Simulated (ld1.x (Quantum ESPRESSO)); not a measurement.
**Pseudopotential generation for nickel: TM, PBE**

Do these settings give a usable potential? It is generated, then checked for transferability, scattering, ghosts and hardness.

Method: ld1.x (Quantum ESPRESSO) 7.5, PBE, scalar-relativistic.

### Step 1. Starting point

The settings as typed:

- element: nickel (Ni, Z = 28)
- type: norm-conserving Troullier–Martins (Kleinman–Bylander form)
- frozen core: [Ar]
- valence charge: 10
- reference configuration: 3d8 4s2 4p0
- partial waves: 4p (bound, empty): rc 0.90 bohr; 3d (bound): rc 1.60 bohr; 4s (bound): rc 1.65 bohr
- local potential: the s channel
- core correction: a·sin(br)/r model core, default radius (core density twice the valence density)

An earlier all-electron run gives the scale for the radii.

All-electron outer shells of the reference configuration (PBE, scalar-relativistic, ld1.x):

```csv
shell,level (eV),outermost node (bohr),outermost maximum (bohr)
3s,-111.06,0.30,0.64
3p,-71.39,0.27,0.65
3d,-8.87,–,0.63
4s,-5.64,0.92,2.24
4p,-1.22,1.00,3.17
```

### Step 2. Generation

Contents of Ni.in:

```
 &input
   title='Ni', zed=28., rel=1, dft='PBE', iswitch=3,
   config='[Ar] 3d8 4s2 4p0',
   nld=3, rlderiv=1.80, eminld=-3.0, emaxld=5.0, deld=0.02
 /
 &inputp
   pseudotype=2, tm=.true., lloc=0,
   nlcc=.true.,
   file_pseudopw='Ni.UPF', file_wfcaegen='ae.wfc', file_wfcncgen='nc.wfc', file_beta='beta', file_chi='chi'
 /
3
4P  2  1   0.00   0.00  0.90  0.90  0.0
3D  3  2   8.00   0.00  1.60  1.60  0.0
4S  1  0   2.00   0.00  1.65  1.65  0.0
 &test
   configts(1)='3d8 4s2 4p0'
 /
```

On the command line:

```console
$ ld1.x < Ni.in > Ni.out
```

What the program wrote to Ni.out (without the banner and most projector matrices):

```text
     Program LD1 v.7.5
     --------------------------- All-electron run ----------------------------

     Ni
     scalar relativistic calculation

     atomic number is 28.00
     dft =PBE   lsd =0 sic =0 latt =0  beta=0.20 tr2=1.0E-14
     Exchange-correlation= PBE
                           (   1   4   3   4   0   0   0)
     mesh =1195 r(mesh) =  98.77016 a.u. xmin = -7.00 dx = 0.01250
     1 Ry =  13.60569312 eV, c = 137.03599908

     n l     nl                  e(Ry)          e(Ha)          e(eV)
     1 0     1S 1( 2.00)      -603.5861      -301.7930     -8212.2067
     2 0     2S 1( 2.00)       -72.1633       -36.0817      -981.8319
     2 1     2P 1( 6.00)       -62.0831       -31.0415      -844.6830
     3 0     3S 1( 2.00)        -8.1627        -4.0813      -111.0590
     3 1     3P 1( 6.00)        -5.2469        -2.6235       -71.3877
     3 2     3D 1( 8.00)        -0.6522        -0.3261        -8.8739
     4 0     4S 1( 2.00)        -0.4147        -0.2074        -5.6426
     4 1     4P 1( 0.00)        -0.0900        -0.0450        -1.2251

     final scf error:  5.8E-15 reached in  36 iterations

     Etot =   -3041.077413 Ry,   -1520.538706 Ha,  -41375.966038 eV

     Ekin =    3083.311555 Ry,    1541.655777 Ha,   41950.590818 eV
     Encl =   -7298.922555 Ry,   -3649.461277 Ha,  -99306.900411 eV
     Eh   =    1300.991314 Ry,     650.495657 Ha,   17700.888570 eV
     Exc  =    -126.457726 Ry,     -63.228863 Ha,   -1720.545015 eV

     normalization and overlap integrals

     s(1S/1S) =  1.000000  <r> =   0.0541  <r2> =    0.0039  r(max) =   0.0353
     s(2S/2S) =  1.000000  <r> =   0.2449  <r2> =    0.0708  r(max) =   0.2055
     s(2P/2P) =  1.000000  <r> =   0.2153  <r2> =    0.0569  r(max) =   0.1641
     s(3S/3S) =  1.000000  <r> =   0.7400  <r2> =    0.6327  r(max) =   0.6410
     s(3P/3P) =  1.000000  <r> =   0.7785  <r2> =    0.7159  r(max) =   0.6491
     s(3D/3D) =  1.000000  <r> =   1.0109  <r2> =    1.3884  r(max) =   0.6331
     s(4S/4S) =  1.000000  <r> =   2.8073  <r2> =    9.2343  r(max) =   2.2374
     s(4P/4P) =  1.000000  <r> =   4.3854  <r2> =   23.4935  r(max) =   3.1750

     ------------------------ End of All-electron run ------------------------

     --------------------- Generating NC pseudopotential ---------------------

      Generating local pot.: lloc=0, matching radius rcloc =   1.6500

      Computing core charge for nlcc:

       r > 0.39 : true rho core
       r < 0.39 : rho core = a sin(br)/r    a=  34.09  b=   5.69

      Integrated core pseudo-charge :  10.22

      Wfc   4P  rcut= 0.898  Using Troullier-Martins method

      Wfc   3D  rcut= 1.596  Using Troullier-Martins method

     ------------------- End of pseudopotential generation -------------------

     [... the all-electron block is printed once more ...]


     Computing logarithmic derivative in   1.79780

       Warning: n=2, l=1 expected 0 nodes, found 1
       Setting wfc to zero for this iteration
       (This warning will only be printed once per wavefunction)

     Computing logarithmic derivative in   1.79780
     Computing the partial wave expansion
       no projector for channel:   0
     R is outside the sphere for l=    1 j= 0.00
     R is outside the sphere for l=    2 j= 0.00

     ---------------------- Testing the pseudopotential ----------------------

     Ni
     scalar relativistic calculation

     atomic number is 28.00   valence charge is 10.00
     dft =PBE   lsd =0 sic =0 latt =0  beta=0.20 tr2=1.0E-14
     mesh =1195 r(mesh) =  98.77016 xmin = -7.00 dx = 0.01250

     n l     nl             e AE (Ry)        e PS (Ry)    De AE-PS (Ry)
     3 2     3D   1( 8.00)       -0.65222       -0.65222        0.00000
     1 0     4S   1( 2.00)       -0.41473       -0.41472       -0.00000
     2 1     4P   1( 0.00)       -0.09004       -0.09004        0.00000

     eps = 5.1E-15  iter = 17

     Etot =   -3041.077413 Ry,   -1520.538706 Ha,  -41375.966038 eV
     Etotps =   -97.306574 Ry,     -48.653287 Ha,   -1323.923381 eV

     Ekin =     101.859779 Ry,      50.929889 Ha,    1385.872894 eV
     Encl =    -118.089646 Ry,     -59.044823 Ha,   -1606.691486 eV
     Ehrt =      70.580568 Ry,      35.290284 Ha,     960.297546 eV
     Ecxc =     -40.586358 Ry,     -20.293179 Ha,    -552.205537 eV
     (Ecc =     -22.528916 Ry,     -11.264458 Ha,    -306.521516 eV)
     Epseu=    -111.070916 Ry,     -55.535458 Ha,   -1511.196799 eV

     ---------------------- End of pseudopotential test ----------------------
```

Run time: 1.7 s. Hardware: 1 thread of Neoverse-V1, shared host. This counts the later configuration tests of the new file too.

Partial waves on a coarse radial grid (AE all-electron, PS pseudo):

```tsv
r (bohr)	3d AE	3d PS
0.082	0.0599	0.0070
0.165	0.2591	0.0539
0.248	0.4978	0.1663
0.330	0.7003	0.3423
0.413	0.8471	0.5617
0.495	0.9352	0.7787
0.578	0.9758	0.9572
0.660	0.9801	1.0662
0.742	0.9602	1.1023
0.825	0.9245	1.0768
0.908	0.8796	1.0107
0.990	0.8308	0.9272
1.072	0.7804	0.8417
1.155	0.7296	0.7626
1.238	0.6804	0.6949
1.320	0.6339	0.6387
1.402	0.5898	0.5908
1.485	0.5480	0.5480
1.568	0.5089	0.5089
1.650	0.4729	0.4729
1.733	0.4391	0.4391
1.815	0.4081	0.4081
1.898	0.3790	0.3790
1.980	0.3524	0.3524
2.062	0.3278	0.3278
2.145	0.3047	0.3047
```

### Step 3. Testing the new file in other configurations

Contents of Ni.test.in:

```
 &input
   title='Ni', zed=28., rel=1, dft='PBE', iswitch=2,
   config='[Ar] 3d8 4s2 4p0'
 /
 &test
   file_pseudo='Ni.UPF', nconf=8,
   configts(1)='3d8 4s2 4p0',
   configts(2)='3d8 4s1 4p0',
   configts(3)='3d8 4s0 4p0',
   configts(4)='3d7 4s0 4p0',
   configts(5)='3d7 4s2 4p0',
   configts(6)='3d9 4s1 4p0',
   configts(7)='3d7 4s2 4p1',
   configts(8)='3d8.5 4s1.5 4p0'
 /
```

On the command line:

```console
$ ld1.x < Ni.test.in > Ni.test.out
```

Ni.test.out, the pseudopotential blocks, each with the warnings that came before it:

```text
     Warning: n=2, l=1 expected 0 nodes, found 1
     ---------------------- Testing the pseudopotential ----------------------

     Ni
     scalar relativistic calculation

     atomic number is 28.00   valence charge is 10.00
     dft =PBE   lsd =0 sic =0 latt =0  beta=0.20 tr2=1.0E-14
     mesh =1195 r(mesh) =  98.77016 xmin = -7.00 dx = 0.01250

     n l     nl             e AE (Ry)        e PS (Ry)    De AE-PS (Ry)
     3 2     3D   1( 8.00)       -0.65222       -0.65222        0.00000
     1 0     4S   1( 2.00)       -0.41473       -0.41472       -0.00000
     2 1     4P   1( 0.00)       -0.09004       -0.09004        0.00000

     eps = 4.3E-15  iter = 23

     Etot =   -3041.077413 Ry,   -1520.538706 Ha,  -41375.966038 eV
     Etotps =   -97.306574 Ry,     -48.653287 Ha,   -1323.923388 eV

     Ekin =     101.859779 Ry,      50.929889 Ha,    1385.872891 eV
     Encl =    -118.089646 Ry,     -59.044823 Ha,   -1606.691488 eV
     Ehrt =      70.580568 Ry,      35.290284 Ha,     960.297548 eV
     Ecxc =     -40.586358 Ry,     -20.293179 Ha,    -552.205537 eV
     (Ecc =     -22.528916 Ry,     -11.264458 Ha,    -306.521516 eV)
     Epseu=    -111.070916 Ry,     -55.535458 Ha,   -1511.196802 eV

     ---------------------- End of pseudopotential test ----------------------

     BEWARE! Errors in PS-KS equations
     ---------------------- Testing the pseudopotential ----------------------

     Ni
     [...]
     n l     nl             e AE (Ry)        e PS (Ry)    De AE-PS (Ry)
     3 2     3D   1( 8.00)       -1.31740       -1.31455       -0.00285
     1 0     4S   1( 1.00)       -0.96899       -0.96965        0.00066
     2 1     4P   1( 0.00)       -0.55731       -0.55731        0.00000

     eps = 4.4E-15  iter = 11

     Etot =   -3040.392221 Ry,   -1520.196111 Ha,  -41366.643535 eV
     Etotps =   -96.621077 Ry,     -48.310538 Ha,   -1314.596716 eV
     dEtot_ae =       0.685191 Ry
     dEtot_ps =       0.685498 Ry,   Delta E=      -0.000306 Ry

     [...]
     ---------------------- End of pseudopotential test ----------------------

     BEWARE! Errors in PS-KS equations
     ---------------------- Testing the pseudopotential ----------------------

     Ni
     [...]
     n l     nl             e AE (Ry)        e PS (Ry)    De AE-PS (Ry)
     3 2     3D   1( 8.00)       -2.08483       -2.08235       -0.00249
     1 0     4S   1( 0.00)       -1.59120       -1.59448        0.00329
     2 1     4P   1( 0.00)       -1.10409       -1.10409        0.00000

     eps = 4.2E-15  iter = 10

     Etot =   -3039.116953 Ry,   -1519.558476 Ha,  -41349.292622 eV
     Etotps =   -95.343976 Ry,     -47.671988 Ha,   -1297.220882 eV
     dEtot_ae =       1.960460 Ry
     dEtot_ps =       1.962598 Ry,   Delta E=      -0.002138 Ry

     [...]
     ---------------------- End of pseudopotential test ----------------------

     BEWARE! Errors in PS-KS equations
     ---------------------- Testing the pseudopotential ----------------------

     Ni
     [...]
     n l     nl             e AE (Ry)        e PS (Ry)    De AE-PS (Ry)
     3 2     3D   1( 7.00)       -3.45909       -3.52372        0.06463  !
     1 0     4S   1( 0.00)       -2.46040       -2.47871        0.01831  !
     2 1     4P   1( 0.00)       -1.87049       -1.87049        0.00000

     eps = 5.7E-15  iter =  7

     Etot =   -3036.363194 Ry,   -1518.181597 Ha,  -41311.825830 eV
     Etotps =   -92.561111 Ry,     -46.280555 Ha,   -1259.358066 eV
     dEtot_ae =       4.714218 Ry
     dEtot_ps =       4.745464 Ry,   Delta E=      -0.031245 Ry

     [...]
     ---------------------- End of pseudopotential test ----------------------

     ---------------------- Testing the pseudopotential ----------------------

     Ni
     [...]
     n l     nl             e AE (Ry)        e PS (Ry)    De AE-PS (Ry)
     3 2     3D   1( 7.00)       -1.76401       -1.80440        0.04039  !
     1 0     4S   1( 2.00)       -1.10187       -1.10076       -0.00111
     2 1     4P   1( 0.00)       -0.64399       -0.64399        0.00000

     eps = 2.6E-15  iter = 21

     Etot =   -3039.892641 Ry,   -1519.946321 Ha,  -41359.846405 eV
     Etotps =   -96.102379 Ry,     -48.051190 Ha,   -1307.539481 eV
     dEtot_ae =       1.184771 Ry
     dEtot_ps =       1.204195 Ry,   Delta E=      -0.019424 Ry

     [...]
     ---------------------- End of pseudopotential test ----------------------

     ---------------------- Testing the pseudopotential ----------------------

     Ni
     [...]
     n l     nl             e AE (Ry)        e PS (Ry)    De AE-PS (Ry)
     3 2     3D   1( 9.00)       -0.34135       -0.32150       -0.01985  !
     1 0     4S   1( 1.00)       -0.33017       -0.33629        0.00612  !
     2 1     4P   1( 0.00)       -0.05529       -0.05529        0.00000

     eps = 1.9E-15  iter = 15

     Etot =   -3041.194656 Ry,   -1520.597328 Ha,  -41377.561212 eV
     Etotps =   -97.408611 Ry,     -48.704306 Ha,   -1325.311671 eV
     dEtot_ae =      -0.117243 Ry
     dEtot_ps =      -0.102037 Ry,   Delta E=      -0.015206 Ry

     [...]
     ---------------------- End of pseudopotential test ----------------------

     BEWARE! Errors in PS-KS equations
     Warning: n=1, l=0 expected 0 nodes, found 1
     Warning: n=3, l=2 expected 0 nodes, found 1
     ---------------------- Testing the pseudopotential ----------------------

     Ni
     [...]
     n l     nl             e AE (Ry)        e PS (Ry)    De AE-PS (Ry)
     3 2     3D   1( 7.00)       -1.19138       -1.80440        0.61302  !
     1 0     4S   1( 2.00)       -0.59353       -1.10076        0.50723  !
     2 1     4P   1( 1.00)       -0.19240       -0.19240        0.00000

     eps = 1.0E-14  iter = 27

     Etot =   -3040.302371 Ry,   -1520.151185 Ha,  -41365.421059 eV
     Etotps =   -96.294777 Ry,     -48.147389 Ha,   -1310.157187 eV
     dEtot_ae =       0.775042 Ry
     dEtot_ps =       1.011797 Ry,   Delta E=      -0.236755 Ry

     [...]
     ---------------------- End of pseudopotential test ----------------------

     ---------------------- Testing the pseudopotential ----------------------

     Ni
     [...]
     n l     nl             e AE (Ry)        e PS (Ry)    De AE-PS (Ry)
     3 2     3D   1( 8.50)       -0.48391       -0.46987       -0.01404  !
     1 0     4S   1( 1.50)       -0.37029       -0.37253        0.00224
     2 1     4P   1( 0.00)       -0.07149       -0.07149        0.00000

     eps = 5.8E-15  iter = 16

     Etot =   -3041.164337 Ry,   -1520.582168 Ha,  -41377.148706 eV
     Etotps =   -97.389161 Ry,     -48.694581 Ha,   -1325.047041 eV
     dEtot_ae =      -0.086924 Ry
     dEtot_ps =      -0.082587 Ry,   Delta E=      -0.004337 Ry

     [...]
     ---------------------- End of pseudopotential test ----------------------
```

4 tests gave no usable energy difference (3d8 4s1 4p0; 3d8 4s0 4p0; 3d7 4s0 4p0; 3d7 4s2 4p1).

Excitation and ionisation energies from 3d8 4s2 4p0, with the error of the potential.

| valence configuration | charge | ΔE all-electron (eV) | error AE − PS (meV) |
| --- | --- | --- | --- |
| 3d7 4s2 4p0 | +1 | 16.120 | -264 |
| 3d9 4s1 4p0 | 0 | -1.595 | -207 |
| 3d8.5 4s1.5 4p0 | 0 | -1.183 | -59 |

### Step 4. Does it scatter like the atom?

Taken from the files of the generation run. The phase is arctan(r·u′/u) with u = r·R, unwrapped, with energies in Ry. A pole is an energy at which the radial function vanishes at the test radius. The pseudo phase is shifted by a multiple of π to meet the all-electron one at the reference energy. Levels narrower than the energy grid can be missing from the poles. The last column is the largest difference on the grid between −1 and +1 Ry.

```tsv
channel	radius (bohr)	reference (Ry)	poles AE	poles PS	window around the reference with phases within 0.05 rad (Ry)	largest difference near zero (rad)
s	1.80	-0.41	none	3.86	below 0.7	0.058
p	1.80	-0.09	none	-0.74	-0.6 to 0.8	2.931
d	1.80	-0.65	-0.16	-0.10	-0.9 to 0.6	0.059
```

Phases (rad) along the scan:

```tsv
E (Ry)	p AE	p PS	d AE	d PS
-3.00	1.296	4.384	1.246	1.264
-2.52	1.268	4.359	1.208	1.229
-2.04	1.236	4.328	1.145	1.172
-1.56	1.199	4.287	1.015	1.052
-1.08	1.152	4.218	0.543	0.599
-0.60	1.090	1.138	-1.134	-1.133
-0.12	1.005	1.005	-1.588	-1.565
0.36	0.880	0.890	-1.728	-1.687
0.84	0.684	0.734	-1.811	-1.752
1.32	0.371	0.506	-1.883	-1.799
1.80	-0.083	0.179	-1.959	-1.840
2.28	-0.549	-0.218	-2.054	-1.880
2.76	-0.881	-0.583	-2.189	-1.924
3.24	-1.089	-0.852	-2.400	-1.974
3.72	-1.221	-1.034	-2.754	-2.035
4.20	-1.310	-1.158	-3.272	-2.112
4.68	-1.375	-1.246	-3.769	-2.215
```

### Step 5. Cutoff and ghost test in a Bessel basis

A separate test, outside the generator: the pseudo-atom's Hamiltonian at the reference potential is diagonalised in spherical Bessel functions j_l(qr) that vanish at 20 bohr, with q² up to the cutoff.

All-electron valence levels (Ry): 4p -0.0900, 3d -0.6522, 4s -0.4147. The lowest levels of each channel (Ry) by cutoff; the last column sums, over occupied levels, occupation times the distance from the level at 400 Ry. A positive value at high cutoff is not a bound level.

```tsv
cutoff (Ry)	p #1	p #2	d #1	s #1	f #1	Σ f·Δε (mRy)
8	-0.0970	0.0481	0.0625	-0.4009	0.1130	5745.2
15	-0.1012	0.0474	0.0624	-0.4033	0.1130	5740.4
21	-0.1013	0.0474	0.0624	-0.4103	0.1130	5726.2
35	-0.1030	0.0471	0.0620	-0.4134	0.1130	5716.9
50	-0.1034	0.0470	-0.1008	-0.4143	0.1130	4412.3
60	-0.1034	0.0470	-0.4047	-0.4145	0.1130	1980.5
90	-0.1035	0.0470	-0.6441	-0.4147	0.1130	64.9
110	-0.1039	0.0469	-0.6515	-0.4147	0.1130	5.8
120	-0.1043	0.0468	-0.6518	-0.4147	0.1130	3.5
160	-0.1074	0.0462	-0.6520	-0.4147	0.1130	2.2
180	-0.1121	0.0450	-0.6521	-0.4147	0.1130	1.0
230	-0.5086	-0.0828	-0.6522	-0.4147	0.1130	0.1
400	-0.7249	-0.0893	-0.6522	-0.4147	0.1130	0.0
```

The sum stays within 10 mRy from 110 Ry and within 1 mRy from 180 Ry. The sum leaves out empty levels, which can need more. Ghost test: ghost state, bound below the all-electron valence or empty levels of the same l: p at -9.9 eV.

### Step 6. What came out

```
                                                quantity                                         value
               cutoffs for 10 and 1 mRy, occupied levels                             110 Ry and 180 Ry
                                            bound ghosts                                 p at -9.86 eV
                            largest test error (AE − PS)  -264 meV, for 3d7 4s2 4p0 (4 tests unsolved)
largest phase difference near zero energy, channels read                                     2.931 rad
```

**Reading.** A bound ghost (p) makes it unfit for use: electrons can fall into a state that the atom doesn't have. By total energies transferability is poor: the largest error is 264 meV on 16.1 eV, for 3d7 4s2 4p0. Of the tests 4 gave no usable energy difference, which is a warning in itself. The potential is hard: the looser tolerance needs 110 Ry. The slowest occupied level is 3d: taken alone it needs 110 Ry to come within 1 mRy, against 45 Ry for 4s. That counts occupied waves only; other projectors can need more. Near zero energy the largest phase difference among the channels read is 2.93 rad, in the p channel. A step near π is an extra or missing state, not a misfit of shape. The pseudo curves have a pole with no partner nearby in the atom's: p at -0.74 Ry.
